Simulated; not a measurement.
# CuHg: a trial structure relaxed, part 2 of 3

Aim: relax CuHg from this start, CuPt (L1_1) type (R-3m, No. 166), and see where it ends.

DFT PBE, scalar-relativistic, plane waves, PAW. The steps go on from the part before.

## 3. Full relaxation

File input.yaml:

```yaml
crystal:
  lattice:
    - [1.4929043492, 0.8619287279, 4.7551768159]
    - [-1.4929043492, 0.8619287279, 4.7551768159]
    - [0.0, -1.7238574557, 4.7551768159]
  atoms:
    - { symbol: Cu, position: [0.0, 0.0, 0.0] }
    - { symbol: Hg, position: [0.5, 0.5, 0.5] }
basis:
  ecutwfc: 420
kpoints:
  mp_grid: { grid: [24, 24, 24] }
hamiltonian:
  xc: pbe
scf:
  occupations: { method: gaussian, width: 0.1 }
output:
  forces: true
  stress: true
  eigenvalues: true
  write_density: true
  write_potential: true
  elf: true
  volumetric_format: npy
relax:
  adjacent_minimum: "off"
  f_tol: 0.01
  max_steps: 80
  cell: { stress_tol: 0.05 }
```

Command:

```bash
> dft run input.yaml --threads 1 --pin off --max-ram 2560MiB --backend cpu --events-out ev --progress --plain --runs-dir out
```

What it wrote:

```text
Warning: RAYON_NUM_THREADS=1 ignored (pool sized by the plan → 1); use --threads N
basis.fft_grid_basis auto: the FFT boxes are laid along the combinations [[1, -1, 0], [0, 1, 0], [0, -1, 1]] of the cell's own vectors, 2.986, 5.058 and 2.986 Å long. The dense box has 20×36×20 points. Along the cell's own vectors, as sized, it would have 36×36×36, 3.24 times as many. Of the 12 symmetry operations that the crystal satisfies within crystal.symmetry.tolerance (time reversal apart; of a slab, those that keep its plane) the dense box along the cell's own vectors carries 12, and the one as laid loses 8 of those. basis.fft_grid_basis: typed keeps the cell's own vectors: state it where this run's energies or levels are differenced outside the engine with another run's, or held beside a run that keeps those vectors. Those combinations have planes normal to reciprocal vector 3, as the cell's own vectors have. Each planar average written beside output.write_density, output.write_potential has a row for each plane of the box: 20. The volumetric files lie along those combinations, not along the cell's own vectors: a cube or XSF file states them, and fields.json those of NumPy files.
Engine: dft, aarch64-unknown-linux-gnu
Pseudopotentials: kind: paw
Pseudopotential: Cu, paw, valence charge 19, recommended cutoff 420 eV (normal), Cu.paw
Pseudopotential: Hg, paw, valence charge 20, recommended cutoff 420 eV (normal), Hg.paw
Functional definition: PBE
  parameter kappa = 0.804
  parameter beta = 0.06672455060314922
  exchange = pbe_x(kappa = kappa, mu = beta*pi^2/3)
  correlation = pbe_c(beta = beta)
Crystal: 2 atoms, lattice volume = 36.713 Å³
Basis set: ecut = 420 eV, 693 PW (Γ), FFT grids on a1−a2, a2, −a2+a3, exchange–correlation on 40×72×40 points (8 copies of the dense FFT grid, shifted against one another)
Bands: 24, of which v1, the nominal top of the filled ones, is band 20 counted from 1 (19 counted from 0)
Symmetry: 12 space group operations
Space group: R-3m (ITA 166), of the structure as read, at distance tolerance 3.3e-5 Å
k-points: 1313 of 13824
Non-local potential: Cu, projectors of the file, l = 0: 3, l = 1: 2, l = 2: 3, l = 3: 1
Non-local potential: Hg, projectors of the file, l = 0: 3, l = 1: 2, l = 2: 2, l = 3: 1
PAW form: soft (Blöchl's): semilocal exchange-correlation on the pseudo side does not see the compensation charge
PAW one-centre angular grid: Cu, 590 points (default); XC on 64 Gauss nodes
PAW one-centre angular grid: Hg, 590 points (default); XC on 64 Gauss nodes
Initial density: superposition of atomic densities (neutral atoms: chi_scale 0, normalization atom), corrected by the library's trained network
Initial wavefunctions: pseudopotential atomic-orbital guess
Functional: x = pbe(κ = 0.804, μ = 0.2195149727645171), c = pbe(β = 0.06672455060314922)
SCF iter   1: F=—  HF=-20438.003820 eV  |F-HF|=—  |Δ(HF+E_count)|=         —  Δρ=3.36e-3  dr2=4.42e-3  ethr=1.77e-3  ⟨swp⟩=5.4  Hψ=120555  notcnv=0
preconditioner: auto → Kerker (q_TF=auto, 2.756 Å⁻¹)  [metal: Δε(μ)=0.002 eV  Ē_g=11.022 eV  σ=0.100 eV  W_gap=0.01  n_scr=16 (ndim 8)  ℏωp=29.4 eV  f_vac=0.000  D(μ)=0.64/eV (n_scr^D=2)]
SCF iter   2: F=—  HF=-20438.004178 eV  |F-HF|=—  |Δ(HF+E_count)|=   3.58e-4  Δρ=1.22e-3  dr2=1.37e-3  ethr=1.13e-5  ⟨swp⟩=2.1  Hψ=51697  notcnv=0
SCF iter   3: F=—  HF=-20438.003956 eV  |F-HF|=—  |Δ(HF+E_count)|=   2.22e-4  Δρ=9.31e-4  dr2=6.20e-4  ethr=3.52e-6  ⟨swp⟩=1.0  Hψ=31111  notcnv=0
SCF iter   4: F=—  HF=-20438.003846 eV  |F-HF|=—  |Δ(HF+E_count)|=   1.09e-4  Δρ=3.19e-4  dr2=5.68e-5  ethr=1.59e-6  ⟨swp⟩=1.8  Hψ=33123  notcnv=0
SCF iter   5: F=—  HF=-20438.003834 eV  |F-HF|=—  |Δ(HF+E_count)|=   1.20e-5  Δρ=1.37e-4  dr2=8.59e-6  ethr=1.46e-7  ⟨swp⟩=2.4  Hψ=43171  notcnv=0
SCF iter   6: F=—  HF=-20438.003835 eV  |F-HF|=—  |Δ(HF+E_count)|=   8.85e-7  Δρ=2.01e-5  dr2=1.68e-7  ethr=2.20e-8  ⟨swp⟩=2.2  Hψ=42516  notcnv=0
SCF iter   7: F=-20438.003835 eV  HF=-20438.003835 eV  |F-HF|=6.29e-10  |Δ(HF+E_count)|=   1.15e-7  Δρ=7.39e-6  dr2=1.31e-8  ethr=2.56e-10  ⟨swp⟩=9.4  Hψ=204792  notcnv=0
SCF 1 converged in 7 iterations: F = -20438.003835 eV  dr2 = 1.31e-8
relax step   1: F+E_penalty+E_count = -20438.00383541 eV  Δ(F+E_penalty+E_count) = +0.000e0 eV  max|allowed force component| = 3.787e-29 eV/Å  Δτ_max = 0.0000 Å  P = -3.209 GPa  Ω = 36.713 Å³  (7 SCF iters, dr2 threshold 1.00e-7 eV, accepted)
Crystal: 2 atoms, lattice volume = 34.907 Å³
Basis set: ecut = 420 eV, 663 PW (Γ), FFT grids on a1−a2, a2, −a2+a3, exchange–correlation on 40×72×40 points (8 copies of the dense FFT grid, shifted against one another)
Initial density: handed on by an earlier stage of this run
Initial wavefunctions: those handed on with the density
iter 1 solved again at ethr=4.82e-5 eV; its pass at ethr=3.10e-3 eV (dr2=1.88e-2 eV) is discarded
SCF iter   1: F=—  HF=-20438.073922 eV  |F-HF|=—  |Δ(HF+E_count)|=         —  Δρ=8.80e-3  dr2=1.88e-2  ethr=4.82e-5  ⟨swp⟩=2.0  Hψ=186640  notcnv=0
preconditioner: auto → Kerker (q_TF=auto, 2.779 Å⁻¹)  [metal: Δε(μ)=0.001 eV  Ē_g=11.318 eV  σ=0.100 eV  W_gap=0.01  n_scr=16 (ndim 8)  ℏωp=30.1 eV  f_vac=0.000  D(μ)=0.63/eV (n_scr^D=2)]
SCF iter   2: F=—  HF=-20438.070517 eV  |F-HF|=—  |Δ(HF+E_count)|=   3.40e-3  Δρ=2.54e-3  dr2=2.69e-3  ethr=4.82e-5  ⟨swp⟩=2.0  Hψ=38185  notcnv=0
SCF iter   3: F=—  HF=-20438.069834 eV  |F-HF|=—  |Δ(HF+E_count)|=   6.83e-4  Δρ=1.52e-3  dr2=7.98e-4  ethr=6.89e-6  ⟨swp⟩=2.7  Hψ=46053  notcnv=0
SCF iter   4: F=—  HF=-20438.069704 eV  |F-HF|=—  |Δ(HF+E_count)|=   1.29e-4  Δρ=4.49e-4  dr2=9.91e-5  ethr=2.05e-6  ⟨swp⟩=2.1  Hψ=37896  notcnv=0
SCF iter   5: F=—  HF=-20438.069709 eV  |F-HF|=—  |Δ(HF+E_count)|=   4.43e-6  Δρ=2.09e-4  dr2=2.42e-5  ethr=2.54e-7  ⟨swp⟩=2.1  Hψ=40756  notcnv=0
SCF iter   6: F=—  HF=-20438.069705 eV  |F-HF|=—  |Δ(HF+E_count)|=   3.44e-6  Δρ=4.49e-5  dr2=2.24e-6  ethr=6.21e-8  ⟨swp⟩=1.6  Hψ=34442  notcnv=0
SCF iter   7: F=-20438.069705 eV  HF=-20438.069705 eV  |F-HF|=5.92e-8  |Δ(HF+E_count)|=   1.85e-7  Δρ=1.51e-5  dr2=1.23e-7  ethr=5.13e-10  ⟨swp⟩=7.2  Hψ=232096  notcnv=0
SCF 2 converged in 7 iterations: F = -20438.069705 eV  dr2 = 1.23e-7
relax step   2: F+E_penalty+E_count = -20438.06970515 eV  Δ(F+E_penalty+E_count) = -6.587e-2 eV  max|allowed force component| = 1.052e-30 eV/Å  Δτ_max = 0.0000 Å  P = +0.091 GPa  Ω = 34.907 Å³  energy of the carried Pulay correction = +8.320e-4 eV  (7 SCF iters, dr2 threshold 2.00e-7 eV, accepted)
Crystal: 2 atoms, lattice volume = 34.639 Å³
Basis set: ecut = 420 eV, 675 PW (Γ), FFT grids on a1−a2, a2, −a2+a3, exchange–correlation on 40×72×40 points (8 copies of the dense FFT grid, shifted against one another)
iter 1 solved again at ethr=5.97e-6 eV; its pass at ethr=3.10e-3 eV (dr2=2.33e-3 eV) is discarded
SCF iter   1: F=—  HF=-20438.101234 eV  |F-HF|=—  |Δ(HF+E_count)|=         —  Δρ=3.22e-3  dr2=2.29e-3  ethr=5.97e-6  ⟨swp⟩=2.0  Hψ=226793  notcnv=0
preconditioner: auto → Kerker (q_TF=auto, 2.783 Å⁻¹)  [metal: Δε(μ)=0.005 eV  Ē_g=11.420 eV  σ=0.100 eV  W_gap=0.03  n_scr=14 (ndim 8)  ℏωp=30.3 eV  f_vac=0.000  D(μ)=0.60/eV (n_scr^D=2)]
SCF iter   2: F=—  HF=-20438.100927 eV  |F-HF|=—  |Δ(HF+E_count)|=   3.07e-4  Δρ=1.69e-3  dr2=8.24e-4  ethr=5.86e-6  ⟨swp⟩=1.0  Hψ=31516  notcnv=0
SCF iter   3: F=—  HF=-20438.100830 eV  |F-HF|=—  |Δ(HF+E_count)|=   9.69e-5  Δρ=5.82e-4  dr2=1.63e-4  ethr=2.11e-6  ⟨swp⟩=2.0  Hψ=45645  notcnv=0
SCF iter   4: F=—  HF=-20438.100804 eV  |F-HF|=—  |Δ(HF+E_count)|=   2.64e-5  Δρ=2.60e-4  dr2=3.71e-5  ethr=4.18e-7  ⟨swp⟩=2.0  Hψ=38021  notcnv=0
SCF iter   5: F=—  HF=-20438.100795 eV  |F-HF|=—  |Δ(HF+E_count)|=   8.99e-6  Δρ=9.21e-5  dr2=3.61e-6  ethr=9.52e-8  ⟨swp⟩=2.0  Hψ=43559  notcnv=0
SCF iter   6: F=—  HF=-20438.100794 eV  |F-HF|=—  |Δ(HF+E_count)|=   5.14e-7  Δρ=2.42e-5  dr2=4.46e-7  ethr=9.25e-9  ⟨swp⟩=2.0  Hψ=47365  notcnv=0
SCF iter   7: F=-20438.100794 eV  HF=-20438.100794 eV  |F-HF|=1.36e-7  |Δ(HF+E_count)|=   1.10e-7  Δρ=2.00e-5  dr2=1.19e-7  ethr=5.13e-10  ⟨swp⟩=11.2  Hψ=260341  notcnv=0
SCF 3 converged in 7 iterations: F = -20438.100794 eV  dr2 = 1.19e-7
relax step   3: F+E_penalty+E_count = -20438.10079400 eV  Δ(F+E_penalty+E_count) = -3.109e-2 eV  max|allowed force component| = 7.152e-29 eV/Å  Δτ_max = 0.0000 Å  P = +1.253 GPa  Ω = 34.639 Å³  energy of the carried Pulay correction = +9.883e-4 eV  (7 SCF iters, dr2 threshold 2.00e-7 eV, accepted)
Crystal: 2 atoms, lattice volume = 35.299 Å³
Basis set: ecut = 420 eV, 687 PW (Γ), FFT grids on a1−a2, a2, −a2+a3, exchange–correlation on 40×72×40 points (8 copies of the dense FFT grid, shifted against one another)
iter 1 solved again at ethr=7.66e-6 eV; its pass at ethr=3.10e-3 eV (dr2=2.99e-3 eV) is discarded
SCF iter   1: F=—  HF=-20438.105828 eV  |F-HF|=—  |Δ(HF+E_count)|=         —  Δρ=3.30e-3  dr2=3.02e-3  ethr=7.66e-6  ⟨swp⟩=1.9  Hψ=197683  notcnv=0
preconditioner: auto → Kerker (q_TF=auto, 2.774 Å⁻¹)  [metal: Δε(μ)=0.012 eV  Ē_g=11.317 eV  σ=0.100 eV  W_gap=0.07  n_scr=14 (ndim 8)  ℏωp=30.0 eV  f_vac=0.000  D(μ)=0.52/eV (n_scr^D=2)]
SCF iter   2: F=—  HF=-20438.105552 eV  |F-HF|=—  |Δ(HF+E_count)|=   2.76e-4  Δρ=2.15e-3  dr2=1.39e-3  ethr=7.66e-6  ⟨swp⟩=2.7  Hψ=54836  notcnv=0
SCF iter   3: F=—  HF=-20438.105259 eV  |F-HF|=—  |Δ(HF+E_count)|=   2.93e-4  Δρ=1.06e-3  dr2=5.30e-4  ethr=3.57e-6  ⟨swp⟩=2.0  Hψ=39103  notcnv=0
SCF iter   4: F=—  HF=-20438.105134 eV  |F-HF|=—  |Δ(HF+E_count)|=   1.25e-4  Δρ=3.55e-4  dr2=9.62e-5  ethr=1.36e-6  ⟨swp⟩=2.4  Hψ=41896  notcnv=0
SCF iter   5: F=—  HF=-20438.105116 eV  |F-HF|=—  |Δ(HF+E_count)|=   1.79e-5  Δρ=1.51e-4  dr2=1.24e-5  ethr=2.47e-7  ⟨swp⟩=2.3  Hψ=47341  notcnv=0
SCF iter   6: F=—  HF=-20438.105113 eV  |F-HF|=—  |Δ(HF+E_count)|=   2.95e-6  Δρ=8.16e-5  dr2=1.54e-6  ethr=3.18e-8  ⟨swp⟩=2.1  Hψ=44759  notcnv=0
SCF iter   7: F=-20438.105113 eV  HF=-20438.105113 eV  |F-HF|=5.81e-8  |Δ(HF+E_count)|=   1.21e-7  Δρ=1.99e-5  dr2=1.20e-7  ethr=5.13e-10  ⟨swp⟩=9.0  Hψ=269940  notcnv=0
SCF 4 converged in 7 iterations: F = -20438.105113 eV  dr2 = 1.20e-7
relax step   4: F+E_penalty+E_count = -20438.10511301 eV  Δ(F+E_penalty+E_count) = -4.319e-3 eV  max|allowed force component| = 8.480e-30 eV/Å  Δτ_max = 0.0000 Å  P = +0.018 GPa  Ω = 35.299 Å³  energy of the carried Pulay correction = +6.966e-4 eV  (7 SCF iters, dr2 threshold 2.00e-7 eV, accepted)
Crystal: 2 atoms, lattice volume = 35.325 Å³
Basis set: ecut = 420 eV, 699 PW (Γ), FFT grids on a1−a2, a2, −a2+a3, exchange–correlation on 40×72×40 points (8 copies of the dense FFT grid, shifted against one another)
iter 1 solved again at ethr=2.57e-7 eV; its pass at ethr=3.10e-3 eV (dr2=1.00e-4 eV) is discarded
SCF iter   1: F=—  HF=-20438.105197 eV  |F-HF|=—  |Δ(HF+E_count)|=         —  Δρ=1.92e-4  dr2=1.20e-5  ethr=2.57e-7  ⟨swp⟩=3.0  Hψ=188723  notcnv=0
preconditioner: auto → Kerker (q_TF=auto, 2.774 Å⁻¹)  [metal: Δε(μ)=0.011 eV  Ē_g=11.294 eV  σ=0.100 eV  W_gap=0.06  n_scr=14 (ndim 8)  ℏωp=30.0 eV  f_vac=0.000  D(μ)=0.53/eV (n_scr^D=2)]
SCF iter   2: F=—  HF=-20438.105195 eV  |F-HF|=—  |Δ(HF+E_count)|=   1.47e-6  Δρ=1.17e-4  dr2=6.07e-6  ethr=3.08e-8  ⟨swp⟩=1.1  Hψ=31676  notcnv=0
SCF iter   3: F=—  HF=-20438.105194 eV  |F-HF|=—  |Δ(HF+E_count)|=   1.10e-6  Δρ=3.89e-5  dr2=8.16e-7  ethr=1.56e-8  ⟨swp⟩=2.4  Hψ=44922  notcnv=0
SCF iter   4: F=—  HF=-20438.105194 eV  |F-HF|=—  |Δ(HF+E_count)|=   1.76e-7  Δρ=2.62e-5  dr2=2.45e-7  ethr=2.09e-9  ⟨swp⟩=2.2  Hψ=47700  notcnv=0
iter 5 did not close the SCF: its close was put off for the readings that it lacked (scf_convergence_deferred on its scf_iter line)
SCF iter   5: F=-20438.105194 eV  HF=-20438.105194 eV  |F-HF|=1.23e-8  |Δ(HF+E_count)|=   4.04e-8  Δρ=5.22e-6  dr2=2.09e-8  ethr=6.28e-10  ⟨swp⟩=2.0  Hψ=38546  notcnv=0
SCF iter   6: F=-20438.105194 eV  HF=-20438.105194 eV  |F-HF|=1.47e-9  |Δ(HF+E_count)|=   3.05e-9  Δρ=2.93e-6  dr2=3.40e-9  ethr=5.36e-11  ⟨swp⟩=6.7  Hψ=218141  notcnv=0
SCF 5 converged in 6 iterations: F = -20438.105194 eV  dr2 = 3.40e-9
relax step   5: F+E_penalty+E_count = -20438.10519378 eV  Δ(F+E_penalty+E_count) = -8.077e-5 eV  max|allowed force component| = 6.311e-30 eV/Å  Δτ_max = 0.0000 Å  P = +0.037 GPa  Ω = 35.325 Å³  energy of the carried Pulay correction = +6.871e-4 eV  (6 SCF iters, dr2 threshold 4.45e-8 eV, accepted)
Basis set: ecut = 420 eV, 699 PW (Γ), FFT grids on a1−a2, a2, −a2+a3, exchange–correlation on 48×64×48 points (8 copies of the dense FFT grid, shifted against one another)
Initial wavefunctions: pseudopotential atomic-orbital guess (no wavefunctions were taken with the density)
iter 1 solved again at ethr=3.03e-8 eV; its pass at ethr=3.10e-3 eV (dr2=1.18e-5 eV) is discarded
SCF iter   1: F=—  HF=-20438.103208 eV  |F-HF|=—  |Δ(HF+E_count)|=         —  Δρ=9.02e-4  dr2=8.97e-6  ethr=3.03e-8  ⟨swp⟩=3.0  Hψ=209379  notcnv=0
preconditioner: auto → Kerker (q_TF=auto, 2.774 Å⁻¹)  [metal: Δε(μ)=0.010 eV  Ē_g=11.294 eV  σ=0.100 eV  W_gap=0.06  n_scr=14 (ndim 8)  ℏωp=30.0 eV  f_vac=0.000  D(μ)=0.53/eV (n_scr^D=2)]
SCF iter   2: F=—  HF=-20438.104156 eV  |F-HF|=—  |Δ(HF+E_count)|=   9.48e-4  Δρ=4.81e-4  dr2=6.17e-6  ethr=2.30e-8  ⟨swp⟩=2.0  Hψ=39159  notcnv=0
SCF iter   3: F=—  HF=-20438.104471 eV  |F-HF|=—  |Δ(HF+E_count)|=   3.15e-4  Δρ=8.77e-5  dr2=1.58e-7  ethr=1.58e-8  ⟨swp⟩=2.0  Hψ=38621  notcnv=0
SCF iter   4: F=—  HF=-20438.104481 eV  |F-HF|=—  |Δ(HF+E_count)|=   1.07e-5  Δρ=7.18e-6  dr2=8.92e-9  ethr=4.06e-10  ⟨swp⟩=2.0  Hψ=55894  notcnv=0
SCF iter   5: F=—  HF=-20438.104481 eV  |F-HF|=—  |Δ(HF+E_count)|=   4.23e-8  Δρ=4.13e-6  dr2=9.87e-10  ethr=2.29e-11  ⟨swp⟩=2.0  Hψ=55844  notcnv=0
SCF iter   6: F=—  HF=-20438.104481 eV  |F-HF|=—  |Δ(HF+E_count)|=   1.57e-8  Δρ=1.04e-6  dr2=2.14e-10  ethr=2.53e-12  ⟨swp⟩=2.0  Hψ=55865  notcnv=0
SCF iter   7: F=-20438.104481 eV  HF=-20438.104481 eV  |F-HF|=0.00e0  |Δ(HF+E_count)|=  1.89e-10  Δρ=2.26e-7  dr2=1.49e-11  ethr=1.00e-12  ⟨swp⟩=4.0  Hψ=138030  notcnv=0
SCF 6 converged in 7 iterations: F = -20438.104481 eV  dr2 = 1.49e-11
relax step   6: F+E_penalty+E_count = -20438.10448150 eV  Δ(F+E_penalty+E_count) = +7.123e-4 eV  max|allowed force component| = 1.893e-29 eV/Å  Δτ_max = 0.0000 Å  P = +0.029 GPa  Ω = 35.325 Å³  stress off target by 3.05e-2 GPa  SCF on the basis re-selected at this cell (its energy is not comparable with the rows above)  (7 SCF iters)
basis re-selected at this cell: Δ(F+E_penalty+E_count) = +7.123e-4 eV, ΔP = -0.008 GPa vs the last step (what re-selecting the basis moved, of the pressure what is left beyond the Pulay correction that the steps carried, after the strain that the cell walked since its last selection, with what the two solves' SCF thresholds leave and, on support functions, any second-order correction that the steps lacked; it is no measure of the basis error at this ecutwfc). The dense FFT grid was sized anew with the basis: this SCF ran on 24×32×24 points, the steps before it on 20×36×20, so part of this shift can come from that change (see relax.cell in the input reference). This SCF's stress stands 3.05e-2 GPa from its target on what of the cell is left free (relax.cell.stress_tol is 5.00e-2 GPa) and its largest allowed force component is 1.89e-29 eV/Å (relax.f_tol is 1.00e-2 eV/Å): within both
SCF converged after 7 iterations
Free energy (F): -20438.104481 eV
Harris-Foulkes:  -20438.104481 eV  (|F-HF|=0.00e0)
Internal energy: -20438.101854 eV  (E = F + TS)
E sigma→0 (E₀):  -20438.103168 eV
Entropy (-TS):   -0.002628 eV (-1.314 meV/atom)
Fermi energy:    15.828105 eV
--- Per-component energies (eV) ---
  E_band       = -752.570506
  E_kinetic    = 903.222797
  E_local      = -6824.179131  (includes V_loc(G=0)·N_el)
  E_nonlocal   = 468.316650
  E_hartree    = 2990.577367
  E_xc         = -309.149056
  E_vxc        = -376.800682  (∫ρ·V_xc dr)
  E_paw        = -11613.109565  (= ΣΔE_a)
  E_vpaw       = -904.286034  (= ΣTr[D̂ρ^β])
  E_aug_tail   = 0.001175  (compensation charges beyond the density's cutoff)
  E_ewald      = -6053.782091
  E_smearing   = -0.002628  (= −TS)
  E_closure    = -0.000000  (closes the sum)
  Σ components = -20438.104481   (vs F -20438.104481, Δ=0.00e0)
--- Forces (eV/Å), atoms counted from 1 ---
  atom   1  Cu     0.00000000     0.00000000    -0.00000000
  atom   2  Hg     0.00000000     0.00000000     0.00000000
  max |Σ_I F_I| component: 2.95e-29 eV/Å
--- Stress (GPa, compression-positive) ---
        0.030506      -0.000000       0.000000
       -0.000000       0.030506      -0.000000
        0.000000      -0.000000       0.024941
  P = ⅓ Tr σ = 0.0287 GPa (0.287 kbar)
--- Band table (eV; the first three rows and the last of 1313) ---
  k-point 0: bands = ["-99.5353", "-96.5851", "-54.0206", "-53.9493", "-53.9493", "-47.9692", "-47.9506", "-47.9506", "6.0878", "7.6376", "8.2341", "8.2341", "8.9213", "8.9213", "12.8534", "13.3197", "13.3197", "13.6079", "13.6079", "15.5012", "18.9483", "28.3599", "28.3599", "28.4682"]
  k-point 1: bands = ["-99.5353", "-96.5851", "-54.0206", "-53.9494", "-53.9493", "-47.9691", "-47.9514", "-47.9508", "6.1336", "7.6526", "8.2242", "8.2543", "8.8989", "8.9189", "12.8597", "13.3129", "13.3265", "13.5630", "13.6025", "15.5890", "18.9819", "27.9643", "28.2828", "28.4777"]
  k-point 2: bands = ["-99.5352", "-96.5850", "-54.0206", "-53.9497", "-53.9494", "-47.9689", "-47.9536", "-47.9514", "6.2695", "7.6959", "8.1976", "8.3140", "8.8349", "8.9119", "12.8772", "13.2928", "13.3463", "13.4533", "13.5867", "15.8220", "19.0879", "26.9617", "28.0711", "28.5190"]
  k-point 1312: bands = ["-99.5353", "-96.5851", "-54.0204", "-53.9493", "-53.9493", "-47.9698", "-47.9506", "-47.9506", "6.8329", "8.2790", "8.2790", "8.9594", "9.0464", "9.0464", "9.8503", "12.9856", "13.1768", "13.1768", "13.3927", "13.3927", "27.8605", "28.8882", "28.9321", "29.8646"]
--- Relaxed structure (5 steps of the walk, 5 accepted, 1 SCFs on fresh bases) ---
  F+E_penalty+E_count = -20438.10448150 eV   max|allowed force component| = 1.893e-29 eV/Å   (the final SCF, on the basis selected at the relaxed cell)
  cell:  # Å, volume = 35.3252 Å³
    - [1.5511273729349218, 0.895543806326229, 4.238371433477185]
    - [-1.5511273729349218, 0.895543806326229, 4.238371433477185]
    - [-7.142926728877427e-34, -1.7910876126078927, 4.238371433486601]
  atoms:
    - { symbol: Cu, position: [-3.7755064026354415e-33, 2.5242661850931337e-33, 1.462186845086213e-33] }
    - { symbol: Hg, position: [0.5, 0.5, 0.5] }
```

It took 7.6 min on 1 thread of Arm Neoverse V1, shared host; peak memory 1.1 GiB.

Relaxation path:

```csv
step,energy from step 1 (eV/cell),largest force component (eV/Å),pressure (GPa),volume (Å³)
1,0.0000,0.0000,-3.21,36.71
2,-0.0659,0.0000,0.09,34.91
3,-0.0970,0.0000,1.25,34.64
4,-0.1013,0.0000,0.02,35.30
5,-0.1014,0.0000,0.04,35.33
6,-0.1006,0.0000,0.03,35.33
```

Step 1 is the start. Step 6 repeats the geometry before it on a plane-wave basis chosen anew for that cell, so its energy need not be comparable with the rows above.

Lengths and angles in the start's conventional setting:

|  | before | after | change |
| --- | --- | --- | --- |
| a (Å) | 2.986 | 3.102 | +3.9 % |
| b (Å) | 2.986 | 3.102 | +3.9 % |
| c (Å) | 14.266 | 12.715 | -10.9 % |
| volume (Å³/atom) | 18.36 | 17.66 | -3.8 % |
| shortest distance (Å) | 2.937 | 2.775 | -5.5 % |
| space group (0.01 Å) | R-3m | R-3m | same |

Forces and stress were held to the start's 12 operations: a distortion of lower symmetry was not tested.

The maps below are laid out on this run's own conventional cell (a, b, c = 3.102, 3.102, 12.715 Å).

Density in a lattice plane of the grid's cell (edges 3.10 and 12.72 Å, at 0.000 of the third edge), which holds Cu and Hg.

Ten even steps from ' ' (0.08 e/Å³) to '@' (70.31 e/Å³):
```
            
            
            
            
            
            
            
            
            
::..      ..
            
            
            
            
            
            
            
            
            
@@..      ..
```
Columns run along the first of these edges and rows up along the second, over one cell in 6 and 20 even steps from the bottom left corner. Atoms in the plane (fractional): Cu at (0.00, 0.00), Hg at (0.00, 0.50).

ELF in the same plane.

Values, 12 rows by 6 columns:
```
0.16 0.17 0.23 0.25 0.23 0.17
0.15 0.20 0.33 0.40 0.33 0.20
0.12 0.17 0.23 0.24 0.23 0.17
0.21 0.18 0.14 0.16 0.14 0.18
0.32 0.28 0.23 0.18 0.23 0.28
0.79 0.53 0.33 0.16 0.33 0.53
0.32 0.28 0.23 0.18 0.23 0.28
0.21 0.18 0.14 0.16 0.14 0.18
0.12 0.17 0.23 0.24 0.23 0.17
0.15 0.20 0.33 0.40 0.33 0.20
0.16 0.17 0.23 0.25 0.23 0.17
0.93 0.37 0.15 0.19 0.15 0.37
```
Columns run along the first of these edges and rows up along the second, over one cell in 6 and 12 even steps from the bottom left corner. Atoms in the plane (fractional): Cu at (0.00, 0.00), Hg at (0.00, 0.50).

Both are smooth fields of the valence electrons: close to the nuclei they are not physical.

[end of part 2 of 3]
